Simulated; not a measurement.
# KCaF3: response at fixed volumes

Program: an electronic-structure code. Level of theory: DFT PBE, scalar-relativistic, plane waves, PAW. These are calculated values, not measurements.

### Step 1. The system as given

It takes space group Pm-3m (No. 221, cubic). The conventional cell has a = 4.660 Å, b = 4.660 Å, c = 4.660 Å, α = 90.00°, β = 90.00°, γ = 90.00°. Around K (site symmetry m-3m) lie 12 F at 3.30 Å. Around Ca (site symmetry m-3m) lie 6 F at 2.33 Å. F (site symmetry 4/mmm) has 2 Ca at 2.33 Å and 4 K at 3.30 Å as nearest neighbours.

Coordinates:

```cif
data_structure
_symmetry_space_group_name_H-M 'Pm-3m'
_symmetry_Int_Tables_number 221
_cell_length_a 4.6600
_cell_length_b 4.6600
_cell_length_c 4.6600
_cell_angle_alpha 90.000
_cell_angle_beta 90.000
_cell_angle_gamma 90.000
_cell_volume 101.19
loop_
_atom_site_label
_atom_site_type_symbol
_atom_site_symmetry_multiplicity
_atom_site_Wyckoff_symbol
_atom_site_fract_x
_atom_site_fract_y
_atom_site_fract_z
_atom_site_occupancy
K1 K 1 a 0.00000 0.00000 0.00000 1
Ca1 Ca 1 b 0.50000 0.50000 0.50000 1
F1 F 3 c 0.50000 0.50000 0.00000 1
```

The cell was made up by rule, so the compound may not exist in this form.

This is a trial structure, the perovskite prototype, and another one may lie lower.

### Step 2. Coarse point 1 of the search for the rest volume

Contents of input.yaml:

```yaml
crystal:
  lattice:
    - [4.66, 0.0, 0.0]
    - [0.0, 4.66, 0.0]
    - [0.0, 0.0, 4.66]
  atoms:
    - { symbol: K, position: [0.0, 0.0, 0.0] }
    - { symbol: Ca, position: [0.5, 0.5, 0.5] }
    - { symbol: F, position: [0.5, 0.5, 0.0] }
    - { symbol: F, position: [0.5, 0.0, 0.5] }
    - { symbol: F, position: [0.0, 0.5, 0.5] }
basis:
  ecutwfc: 420
kpoints:
  mp_grid: { grid: [4, 4, 4] }
hamiltonian:
  xc: pbe
scf:
  occupations: { method: gaussian, width: 0.05 }
output:
  forces: true
  stress: true
  eigenvalues: true
```

On the command line:

```bash
> dft run input.yaml --threads 1 --pin off --max-ram 1228MiB --backend cpu --events-out ev --progress --plain --runs-dir out
```

What time and memory should one allow on 1 thread of an Arm CPU, shared host?

About 2.8 s, with a peak of 0.31 GiB.
